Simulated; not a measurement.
# ZrTaC2: from a guess to a relaxed structure, part 2 of 2

Where does this trial cell of ZrTaC2 go when cell and atoms are let free?

DFT PBE, scalar-relativistic, plane waves, PAW.

### 5 Relaxation on the finer mesh

The end of the coarse run is made exact in the group found at a tolerance of 0.06 Å and reduced to its primitive cell.

The input, input.yaml:

```yaml
crystal:
  lattice:
    - [-1.6977048358, 3.1327704277, 3.3820253339]
    - [1.6977048358, -3.1327704277, 3.3820253339]
    - [1.6977048358, 3.1327704277, -3.3820253339]
  atoms:
    - { symbol: Zr, position: [0.5, 0.0, 0.5] }
    - { symbol: Ta, position: [0.0, 0.0, 0.0] }
    - { symbol: C, position: [0.2919805934, 0.2919805934, 0.0] }
    - { symbol: C, position: [0.7080194066, 0.7080194066, 0.0] }
basis:
  ecutwfc: 420
kpoints:
  mp_grid: { grid: [16, 16, 16] }
hamiltonian:
  xc: pbe
scf:
  occupations: { method: gaussian, width: 0.1 }
output:
  forces: true
  stress: true
  eigenvalues: true
  write_density: true
  write_potential: true
  elf: true
  volumetric_format: npy
relax:
  adjacent_minimum: "off"
  f_tol: 0.01
  max_steps: 80
  cell: { stress_tol: 0.05 }
```

On the command line:

```console
dft run input.yaml --threads 1 --pin off --max-ram 2560MiB --backend cpu --events-out ev --progress --plain --runs-dir out
```

Log:

```text
Warning: RAYON_NUM_THREADS=1 ignored (pool sized by the plan → 1); use --threads N
Engine: dft, aarch64-unknown-linux-gnu
Pseudopotentials: kind: paw
Pseudopotential: Zr, paw, valence charge 12, recommended cutoff 420 eV (normal), Zr.paw
Pseudopotential: Ta, paw, valence charge 13, recommended cutoff 420 eV (normal), Ta.paw
Pseudopotential: C, paw, valence charge 4, recommended cutoff 420 eV (normal), C.paw
Functional definition: PBE
  parameter kappa = 0.804
  parameter beta = 0.06672455060314922
  exchange = pbe_x(kappa = kappa, mu = beta*pi^2/3)
  correlation = pbe_c(beta = beta)
Crystal: 4 atoms, lattice volume = 71.949 Å³
Basis set: ecut = 420 eV, 1417 PW (Γ), exchange–correlation on 72×72×72 points (8 copies of the dense FFT grid, shifted against one another)
Bands: 21, of which v1, the nominal top of the filled ones, is band 17 counted from 1 (16 counted from 0)
Symmetry: 8 space group operations
Space group: Immm (ITA 71), of the structure as read, at distance tolerance 4.2e-5 Å
k-points: 621 of 4096
Non-local potential: Zr, projectors of the file, l = 0: 3, l = 1: 2, l = 2: 2, l = 3: 2
Non-local potential: Ta, projectors of the file, l = 0: 3, l = 1: 2, l = 2: 2, l = 3: 1
Non-local potential: C, projectors of the file, l = 0: 2, l = 1: 2, l = 2: 1
PAW form: soft (Blöchl's): semilocal exchange-correlation on the pseudo side does not see the compensation charge
PAW one-centre angular grid: Zr, 590 points (default); XC on 64 Gauss nodes
PAW one-centre angular grid: Ta, 590 points (default); XC on 64 Gauss nodes
PAW one-centre angular grid: C, 110 points (default); XC on 64 Gauss nodes
Initial density: superposition of atomic densities (neutral atoms: chi_scale 0, normalization atom), corrected by the library's trained network
Initial wavefunctions: pseudopotential atomic-orbital guess
Functional: x = pbe(κ = 0.804, μ = 0.2195149727645171), c = pbe(β = 0.06672455060314922)
SCF iter   1: F=—  HF=-14612.346468 eV  |F-HF|=—  |Δ(HF+E_count)|=         —  Δρ=6.72e-3  dr2=3.54e-2  ethr=1.77e-3  ⟨swp⟩=4.9  Hψ=58347  notcnv=0
preconditioner: auto → Kerker (q_TF=auto, 2.396 Å⁻¹)  [metal: Δε(μ)=0.002 eV  Ē_g=5.331 eV  σ=0.100 eV  W_gap=0.01  n_scr=16 (ndim 8)  ℏωp=18.0 eV  f_vac=0.000  D(μ)=3.45/eV (n_scr^D=36)]
SCF iter   2: F=—  HF=-14612.344357 eV  |F-HF|=—  |Δ(HF+E_count)|=   2.11e-3  Δρ=3.60e-3  dr2=9.14e-3  ethr=1.07e-4  ⟨swp⟩=1.0  Hψ=18009  notcnv=0
SCF iter   3: F=—  HF=-14612.343997 eV  |F-HF|=—  |Δ(HF+E_count)|=   3.60e-4  Δρ=4.34e-4  dr2=1.26e-4  ethr=2.77e-5  ⟨swp⟩=2.1  Hψ=15886  notcnv=0
SCF iter   4: F=—  HF=-14612.344016 eV  |F-HF|=—  |Δ(HF+E_count)|=   1.90e-5  Δρ=1.13e-4  dr2=1.15e-5  ethr=3.82e-7  ⟨swp⟩=2.1  Hψ=21557  notcnv=0
SCF iter   5: F=—  HF=-14612.344024 eV  |F-HF|=—  |Δ(HF+E_count)|=   7.91e-6  Δρ=2.40e-5  dr2=4.72e-7  ethr=3.49e-8  ⟨swp⟩=2.1  Hψ=16985  notcnv=0
SCF iter   6: F=-14612.344024 eV  HF=-14612.344024 eV  |F-HF|=4.67e-9  |Δ(HF+E_count)|=   1.46e-7  Δρ=5.96e-6  dr2=3.43e-8  ethr=3.03e-10  ⟨swp⟩=9.5  Hψ=89196  notcnv=0
SCF 1 converged in 6 iterations: F = -14612.344024 eV  dr2 = 3.43e-8
relax step   1: F+E_penalty+E_count = -14612.34402422 eV  Δ(F+E_penalty+E_count) = +0.000e0 eV  max|allowed force component| = 4.915e-2 eV/Å  Δτ_max = 0.0000 Å  P = +0.223 GPa  Ω = 71.949 Å³  (6 SCF iters, dr2 threshold 1.00e-7 eV, accepted)
Crystal: 4 atoms, lattice volume = 72.339 Å³
Initial density: handed on by an earlier stage of this run
Initial wavefunctions: those handed on with the density
iter 1 solved again at ethr=2.59e-6 eV; its pass at ethr=3.10e-3 eV (dr2=8.53e-4 eV) is discarded
SCF iter   1: F=—  HF=-14612.343836 eV  |F-HF|=—  |Δ(HF+E_count)|=         —  Δρ=6.47e-4  dr2=8.08e-4  ethr=2.59e-6  ⟨swp⟩=2.0  Hψ=75117  notcnv=0
preconditioner: auto → Kerker (q_TF=auto, 2.394 Å⁻¹)  [metal: Δε(μ)=0.003 eV  Ē_g=5.297 eV  σ=0.100 eV  W_gap=0.02  n_scr=16 (ndim 8)  ℏωp=18.0 eV  f_vac=0.000  D(μ)=3.61/eV (n_scr^D=40)]
SCF iter   2: F=—  HF=-14612.343754 eV  |F-HF|=—  |Δ(HF+E_count)|=   8.18e-5  Δρ=3.15e-4  dr2=1.92e-4  ethr=2.45e-6  ⟨swp⟩=1.0  Hψ=13041  notcnv=0
SCF iter   3: F=—  HF=-14612.343726 eV  |F-HF|=—  |Δ(HF+E_count)|=   2.85e-5  Δρ=8.60e-5  dr2=9.86e-6  ethr=5.82e-7  ⟨swp⟩=2.0  Hψ=14838  notcnv=0
SCF iter   4: F=—  HF=-14612.343724 eV  |F-HF|=—  |Δ(HF+E_count)|=   2.09e-6  Δρ=2.66e-5  dr2=8.34e-7  ethr=2.99e-8  ⟨swp⟩=2.0  Hψ=16591  notcnv=0
iter 5 did not close the SCF: its close was put off for the readings that it lacked (scf_convergence_deferred on its scf_iter line)
SCF iter   5: F=-14612.343723 eV  HF=-14612.343724 eV  |F-HF|=8.61e-8  |Δ(HF+E_count)|=   6.86e-9  Δρ=9.85e-6  dr2=1.44e-7  ethr=2.53e-9  ⟨swp⟩=2.0  Hψ=19041  notcnv=0
SCF iter   6: F=-14612.343724 eV  HF=-14612.343724 eV  |F-HF|=9.04e-10  |Δ(HF+E_count)|=   7.13e-9  Δρ=1.39e-6  dr2=1.23e-9  ethr=4.37e-10  ⟨swp⟩=6.2  Hψ=80295  notcnv=0
SCF 2 converged in 6 iterations: F = -14612.343724 eV  dr2 = 1.23e-9
relax step   2: F+E_penalty+E_count = -14612.34372352 eV  Δ(F+E_penalty+E_count) = +3.007e-4 eV  max|allowed force component| = 1.190e-3 eV/Å  Δτ_max = 0.0017 Å  P = -0.197 GPa  Ω = 72.339 Å³  energy of the carried Pulay correction = -3.722e-4 eV  (6 SCF iters, dr2 threshold 3.25e-7 eV, accepted)
Crystal: 4 atoms, lattice volume = 72.145 Å³
iter 1 solved again at ethr=2.51e-7 eV; its pass at ethr=3.10e-3 eV (dr2=8.27e-5 eV) is discarded
SCF iter   1: F=—  HF=-14612.344056 eV  |F-HF|=—  |Δ(HF+E_count)|=         —  Δρ=2.38e-4  dr2=7.51e-5  ethr=2.51e-7  ⟨swp⟩=2.0  Hψ=74750  notcnv=0
preconditioner: auto → Kerker (q_TF=auto, 2.395 Å⁻¹)  [metal: Δε(μ)=0.001 eV  Ē_g=5.304 eV  σ=0.100 eV  W_gap=0.00  n_scr=16 (ndim 8)  ℏωp=18.0 eV  f_vac=0.000  D(μ)=3.60/eV (n_scr^D=40)]
SCF iter   2: F=—  HF=-14612.344054 eV  |F-HF|=—  |Δ(HF+E_count)|=   2.52e-6  Δρ=1.28e-4  dr2=2.20e-5  ethr=2.28e-7  ⟨swp⟩=1.0  Hψ=13041  notcnv=0
SCF iter   3: F=—  HF=-14612.344049 eV  |F-HF|=—  |Δ(HF+E_count)|=   4.63e-6  Δρ=3.23e-5  dr2=1.27e-6  ethr=6.66e-8  ⟨swp⟩=2.2  Hψ=15735  notcnv=0
iter 4 did not close the SCF: its close was put off for the readings that it lacked (scf_convergence_deferred on its scf_iter line)
SCF iter   4: F=-14612.344049 eV  HF=-14612.344049 eV  |F-HF|=1.03e-8  |Δ(HF+E_count)|=   2.37e-7  Δρ=1.07e-5  dr2=1.21e-7  ethr=3.85e-9  ⟨swp⟩=2.0  Hψ=17013  notcnv=0
iter 5 did not close the SCF: its close was put off for the readings that it lacked (scf_convergence_deferred on its scf_iter line)
SCF iter   5: F=-14612.344049 eV  HF=-14612.344049 eV  |F-HF|=5.05e-9  |Δ(HF+E_count)|=   1.23e-8  Δρ=3.55e-6  dr2=1.36e-8  ethr=3.65e-10  ⟨swp⟩=2.0  Hψ=21915  notcnv=0
SCF iter   6: F=-14612.344049 eV  HF=-14612.344049 eV  |F-HF|=7.82e-11  |Δ(HF+E_count)|=   2.43e-9  Δρ=6.35e-7  dr2=2.87e-10  ethr=4.12e-11  ⟨swp⟩=5.8  Hψ=71581  notcnv=0
SCF 3 converged in 6 iterations: F = -14612.344049 eV  dr2 = 2.87e-10
relax step   3: F+E_penalty+E_count = -14612.34404887 eV  Δ(F+E_penalty+E_count) = -3.253e-4 eV  max|allowed force component| = 3.787e-3 eV/Å  Δτ_max = 0.0003 Å  P = +0.001 GPa  Ω = 72.145 Å³  energy of the carried Pulay correction = -1.870e-4 eV  (6 SCF iters, dr2 threshold 1.39e-7 eV, accepted)
Initial wavefunctions: pseudopotential atomic-orbital guess (no wavefunctions were taken with the density)
iter 1 solved again at ethr=4.59e-8 eV; its pass at ethr=3.10e-3 eV (dr2=1.52e-5 eV) is discarded
SCF iter   1: F=—  HF=-14612.344233 eV  |F-HF|=—  |Δ(HF+E_count)|=         —  Δρ=8.33e-6  dr2=9.91e-9  ethr=4.59e-8  ⟨swp⟩=3.2  Hψ=98129  notcnv=0
preconditioner: auto → Kerker (q_TF=auto, 2.395 Å⁻¹)  [metal: Δε(μ)=0.000 eV  Ē_g=5.304 eV  σ=0.100 eV  W_gap=0.00  n_scr=16 (ndim 8)  ℏωp=18.0 eV  f_vac=0.000  D(μ)=3.60/eV (n_scr^D=40)]
SCF iter   2: F=—  HF=-14612.344239 eV  |F-HF|=—  |Δ(HF+E_count)|=   5.95e-6  Δρ=4.40e-6  dr2=2.18e-9  ethr=3.00e-11  ⟨swp⟩=2.1  Hψ=23617  notcnv=0
SCF iter   3: F=—  HF=-14612.344239 eV  |F-HF|=—  |Δ(HF+E_count)|=   8.23e-9  Δρ=4.83e-7  dr2=8.92e-11  ethr=6.61e-12  ⟨swp⟩=2.0  Hψ=18316  notcnv=0
iter 4 did not close the SCF: its close was put off for the readings that it lacked (scf_convergence_deferred on its scf_iter line)
SCF iter   4: F=-14612.344239 eV  HF=-14612.344239 eV  |F-HF|=1.82e-12  |Δ(HF+E_count)|=  8.55e-11  Δρ=9.27e-8  dr2=5.51e-12  ethr=1.00e-12  ⟨swp⟩=1.0  Hψ=13041  notcnv=0
iter 5 did not close the SCF: its close was put off for the readings that it lacked (scf_convergence_deferred on its scf_iter line)
SCF iter   5: F=-14612.344239 eV  HF=-14612.344239 eV  |F-HF|=3.64e-12  |Δ(HF+E_count)|=  3.64e-12  Δρ=3.01e-8  dr2=8.79e-13  ethr=1.00e-12  ⟨swp⟩=1.0  Hψ=13041  notcnv=0
iter 6 did not close the SCF: its close was put off for the readings that it lacked (scf_convergence_deferred on its scf_iter line)
SCF iter   6: F=-14612.344239 eV  HF=-14612.344239 eV  |F-HF|=5.46e-12  |Δ(HF+E_count)|=  1.82e-12  Δρ=9.14e-9  dr2=9.00e-14  ethr=1.00e-12  ⟨swp⟩=1.0  Hψ=13041  notcnv=0
iter 7 did not close the SCF: its close was put off for the readings that it lacked (scf_convergence_deferred on its scf_iter line)
SCF iter   7: F=-14612.344239 eV  HF=-14612.344239 eV  |F-HF|=1.82e-12  |Δ(HF+E_count)|=  1.82e-12  Δρ=2.01e-9  dr2=4.82e-15  ethr=1.00e-12  ⟨swp⟩=1.0  Hψ=13041  notcnv=0
SCF iter   8: F=-14612.344239 eV  HF=-14612.344239 eV  |F-HF|=7.28e-12  |Δ(HF+E_count)|=  3.64e-12  Δρ=4.75e-10  dr2=1.54e-16  ethr=1.00e-12  ⟨swp⟩=2.0  Hψ=34868  notcnv=0
SCF 4 converged in 8 iterations: F = -14612.344239 eV  dr2 = 1.54e-16
relax step   4: F+E_penalty+E_count = -14612.34423876 eV  Δ(F+E_penalty+E_count) = -1.899e-4 eV  max|allowed force component| = 3.763e-3 eV/Å  Δτ_max = 0.0000 Å  P = +0.005 GPa  Ω = 72.145 Å³  stress off target by 2.83e-2 GPa  SCF on the basis re-selected at this cell (its energy is not comparable with the rows above)  (8 SCF iters)
basis re-selected at this cell: Δ(F+E_penalty+E_count) = -1.899e-4 eV, ΔP = +0.004 GPa vs the last step (what re-selecting the basis moved, of the pressure what is left beyond the Pulay correction that the steps carried, after the strain that the cell walked since its last selection, with what the two solves' SCF thresholds leave and, on support functions, any second-order correction that the steps lacked; it is no measure of the basis error at this ecutwfc). This SCF's stress stands 2.83e-2 GPa from its target on what of the cell is left free (relax.cell.stress_tol is 5.00e-2 GPa) and its largest allowed force component is 3.76e-3 eV/Å (relax.f_tol is 1.00e-2 eV/Å): within both
SCF converged after 8 iterations
Free energy (F): -14612.344239 eV
Harris-Foulkes:  -14612.344239 eV  (|F-HF|=7.28e-12)
Internal energy: -14612.326248 eV  (E = F + TS)
E sigma→0 (E₀):  -14612.335243 eV
Entropy (-TS):   -0.017991 eV (-4.498 meV/atom)
Fermi energy:    9.786795 eV
--- Per-component energies (eV) ---
  E_band       = -338.404537
  E_kinetic    = 863.969675
  E_local      = -1870.110513  (includes V_loc(G=0)·N_el)
  E_nonlocal   = 149.874286
  E_hartree    = 614.286135
  E_xc         = -471.246715
  E_vxc        = -507.212465  (∫ρ·V_xc dr)
  E_paw        = -11546.771298  (= ΣΔE_a)
  E_vpaw       = -203.497988  (= ΣTr[D̂ρ^β])
  E_aug_tail   = 0.000197  (compensation charges beyond the density's cutoff)
  E_ewald      = -2352.328015
  E_smearing   = -0.017991  (= −TS)
  E_closure    = 0.000000  (closes the sum)
  Σ components = -14612.344239   (vs F -14612.344239, Δ=0.00e0)
--- Forces (eV/Å), atoms counted from 1 ---
  atom   1  Zr     0.00000000     0.00000000    -0.00000000
  atom   2  Ta     0.00000000     0.00000000    -0.00000000
  atom   3  C      0.00000000     0.00000000    -0.00376321
  atom   4  C      0.00000000     0.00000000     0.00376321
  max |Σ_I F_I| component: 8.67e-19 eV/Å
--- Stress (GPa, compression-positive) ---
        0.028315       0.000000       0.000000
        0.000000      -0.013703       0.000000
        0.000000       0.000000       0.000302
  P = ⅓ Tr σ = 0.0050 GPa (0.050 kbar)
--- Band table (eV; the first three rows and the last of 621) ---
  k-point 0: bands = ["-58.1296", "-38.6129", "-24.7224", "-24.6857", "-24.5768", "-16.7423", "-16.7410", "-16.5109", "-1.0569", "2.3954", "5.0793", "6.0227", "6.8836", "6.9941", "8.7942", "10.3258", "10.8783", "11.0274", "11.0584", "12.3175", "12.5577"]
  k-point 1: bands = ["-58.1294", "-38.6118", "-24.7219", "-24.6909", "-24.5764", "-16.7416", "-16.7386", "-16.5280", "-1.0036", "2.3294", "5.1389", "6.0826", "6.9005", "7.0404", "8.8318", "10.0140", "10.6775", "11.0395", "11.2661", "12.5100", "12.5445"]
  k-point 2: bands = ["-58.1289", "-38.6088", "-24.7203", "-24.7056", "-24.5751", "-16.7395", "-16.7317", "-16.5765", "-0.8498", "2.1510", "5.3119", "6.2414", "6.9623", "7.1595", "8.9022", "9.5413", "10.3243", "11.0123", "11.3986", "12.5727", "12.8556"]
  k-point 620: bands = ["-58.1296", "-38.6126", "-24.7249", "-24.6861", "-24.5803", "-16.7499", "-16.7482", "-16.5120", "-0.3905", "1.6973", "4.7424", "7.1640", "7.2241", "7.4324", "8.8106", "9.0353", "10.4099", "11.0213", "11.2263", "11.4232", "12.3412"]
--- Relaxed structure (3 steps of the walk, 3 accepted, 1 SCFs on fresh bases) ---
  F+E_penalty+E_count = -14612.34423876 eV   max|allowed force component| = 3.763e-3 eV/Å   (the final SCF, on the basis selected at the relaxed cell)
  cell:  # Å, volume = 72.1451 Å³
    - [-1.6991641181898995, 3.137624802052777, 3.3830653070115813]
    - [1.6991641181898995, -3.137624802052777, 3.3830653070115813]
    - [1.6991641181898995, 3.137624802052777, -3.3830653070115813]
  atoms:
    - { symbol: Zr, position: [0.49999999999999994, 4.772998473904863e-20, 0.49999999999999994] }
    - { symbol: Ta, position: [-1.3547978640420949e-36, -7.118256644482093e-36, 5.7634587804399984e-36] }
    - { symbol: C, position: [0.29176673009453197, 0.29176673009453197, 1.9603764555428553e-20] }
    - { symbol: C, position: [0.7082332699054679, 0.7082332699054679, 9.151283675580628e-20] }
```

Run time: 3.2 min. Hardware: 1 thread of Arm Neoverse V2, shared host; peak memory 0.99 GiB.

Relaxation path:

```csv
step,E - E(step 1) (eV/cell),largest force component (eV/Å),pressure (GPa),volume (Å³)
1,0.0000,0.0491,0.22,71.95
2,0.0003,0.0012,-0.20,72.34
3,0.0000,0.0038,0.00,72.15
4,-0.0002,0.0038,0.00,72.15
```

Step 1 is the start. Step 4 repeats the geometry before it on a plane-wave basis chosen anew for that cell, so its energy need not be comparable with the rows above.

Lengths and angles in the start's conventional setting:

|  | before | after | change |
| --- | --- | --- | --- |
| a (Å) | 3.395 | 3.398 | +0.1 % |
| b (Å) | 6.266 | 6.275 | +0.2 % |
| c (Å) | 6.764 | 6.766 | 0.0 % |
| volume (Å³/atom) | 17.99 | 18.04 | +0.3 % |
| shortest distance (Å) | 1.975 | 1.974 | 0.0 % |
| space group (0.01 Å) | Immm | Immm | same |

Forces and stress were held to the start's 8 operations: a distortion of lower symmetry was not tested.

The maps below are laid out on this run's own conventional cell (a, b, c = 3.398, 6.275, 6.766 Å).

Density in a lattice plane of the grid's cell (edges 3.40 and 6.77 Å, at 0.000 of the third edge), which holds Zr and Ta and C.

Ten even steps from '0' (0.10 e/Å³) to '9' (4.38 e/Å³):
```
996200000269
652000000025
210000000001
221000000012
332100000123
332100000123
332100000123
111124542111
000258885200
000278687200
000258885200
111124542111
332100000123
332100000123
332100000123
221000000012
210000000001
652000000025
996200000269
698300000389
```
Columns run along the first of these edges and rows up along the second, over one cell in 12 and 20 even steps from the bottom left corner. Atoms in the plane (fractional): Zr at (0.50, 0.50), Ta at (0.00, 0.00), C at (0.00, 0.29), C at (0.00, 0.71).

ELF in the same plane.

Ten even steps from ' ' (0.00) to '@' (0.82):
```
++##%%++::++##++::++%%##
####++::::--++--::::++##
====------------------==
@@@@@@%%**--::--**%%@@@@
==##@@@@##--..--##@@@@##
  ==@@@@++::..::++@@@@==
##%%@@**::::--::::**@@%%
@@@@**==**%%@@%%**==**@@
##++::++@@%%**%%@@++::++
--::..**@@==  ==@@**..::
##++::++@@%%**%%@@++::++
@@@@**==**%%@@%%**==**@@
##%%@@**::::--::::**@@%%
  ==@@@@++::..::++@@@@==
==##@@@@##--..--##@@@@##
@@@@@@%%**--::--**%%@@@@
====------------------==
####++::::--++--::::++##
++##%%++::++##++::++%%##
  ==@@##--++##++--##@@==
```
Columns run along the first of these edges and rows up along the second, over one cell in 12 and 20 even steps from the bottom left corner. Atoms in the plane (fractional): Zr at (0.50, 0.50), Ta at (0.00, 0.00), C at (0.00, 0.29), C at (0.00, 0.71).

Both are smooth fields of the valence electrons: close to the nuclei they are not physical.

Maxima of ELF outside the ion cores: 0.84 beside C, off the lines to its neighbours, 0.8 Å from C; 0.66 between the atoms, 1.7 Å from Ta; 0.56 on the Zr–Ta line, 1.6 Å from Zr.

### 6 Changed: xc_grid 3, hubbard.sites [{species: Zr, l: d, u_eff: 6.0}], hubbard.double_counting fll

The input, input.yaml:

```yaml
crystal:
  lattice:
    - [-1.6991641182, 3.1376248021, 3.383065307]
    - [1.6991641182, -3.1376248021, 3.383065307]
    - [1.6991641182, 3.1376248021, -3.383065307]
  atoms:
    - { symbol: Zr, position: [0.5, 0.0, 0.5] }
    - { symbol: Ta, position: [0.0, 0.0, 0.0] }
    - { symbol: C, position: [0.2917667301, 0.2917667301, 0.0] }
    - { symbol: C, position: [0.7082332699, 0.7082332699, 0.0] }
basis:
  ecutwfc: 420
  xc_grid: 3
kpoints:
  mp_grid: { grid: [16, 16, 16] }
hamiltonian:
  xc: pbe
  hubbard: { sites: [{ species: Zr, l: d, u_eff: 6.0 }], double_counting: fll }
scf:
  occupations: { method: gaussian, width: 0.1 }
output:
  forces: true
  eigenvalues: true
  stress: true
```

On the command line:

```console
dft run input.yaml --threads 1 --pin off --max-ram 2560MiB --backend cpu --events-out ev --progress --plain --runs-dir out
```

Log, shortened:

```text
Warning: RAYON_NUM_THREADS=1 ignored (pool sized by the plan → 1); use --threads N
Zr: projections on atomic orbitals take those of the free atom [Ar 3d10] 4s2 4p6 4d2 5s2, of charge +0.00 (hamiltonian.pseudopotentials.projection_atoms); the dataset's partial waves leave at most 4.4e-6 of an orbital's norm unspanned inside its sphere
[...]
  atom   2  Ta     0.00000000     0.00000000    -0.00000000
  atom   3  C      0.00000000     0.00000000    -0.68640586
  atom   4  C      0.00000000     0.00000000     0.68640586
[...]
--- Stress (GPa, compression-positive) ---
        7.977931       0.000000       0.000000
        0.000000       0.746381       0.000000
        0.000000       0.000000       3.964827
  P = ⅓ Tr σ = 4.2297 GPa (42.297 kbar)
--- Band table (eV; the first three rows and the last of 621) ---
[... band rows left out ...]
[...]
Occupation matrices written to <dir>
```

It took 69 s on 1 thread of Arm Neoverse V2, shared host; peak memory 1.8 GiB.

| run | ending | energy change | pressure (GPa) | gap (eV) | force (eV/Å) | cycles | time |
| --- | --- | --- | --- | --- | --- | --- | --- |
| step 5 | converged | 0 | 0.0 | 0.00 | 0.00 | - | 3.2 min |
| variant | converged | +1.34 eV/atom (U changed: no physical gain or loss) | 4.2 | 0.00 | 0.69 | 10 | 69 s |

Changing the numerical grids and Hubbard U moves the energy by +1.34 eV/atom, and the pressure goes from 0.0 to 4.2 GPa and the largest force goes from 0.00 to 0.69 eV/Å. The U term adds an energy of its own, so the shift says nothing about which run is better.

### 7 Outcome

What follows sums up all 2 parts. Changes of volume or cell count from the first structure of part 1.

| quantity | value |
| --- | --- |
| symmetry at the end (tolerance 0.05 Å) | space group Immm (No. 71) |
| conventional cell | a = 3.398 Å, b = 6.275 Å, c = 6.766 Å, α = 90.00°, β = 90.00°, γ = 90.00° |
| volume | 18.04 Å³/atom |
| energy over the elements | +1.41 eV/atom |
| gap on the mesh | none (metal) |

The space group Immm (No. 71) is kept, and the volume per atom grows by 12.2 % from the first guess. The formation energy is positive, so the separate elements lie lower. No finished test with a distortion of lower symmetry is shown, so the end may be a saddle point. Spin-orbit coupling is left out for Ta. Where forces pass 15 eV/Å atoms stand far too close, the PAW spheres overlap strongly and those numbers are rough. Other magnetic orders were not searched.
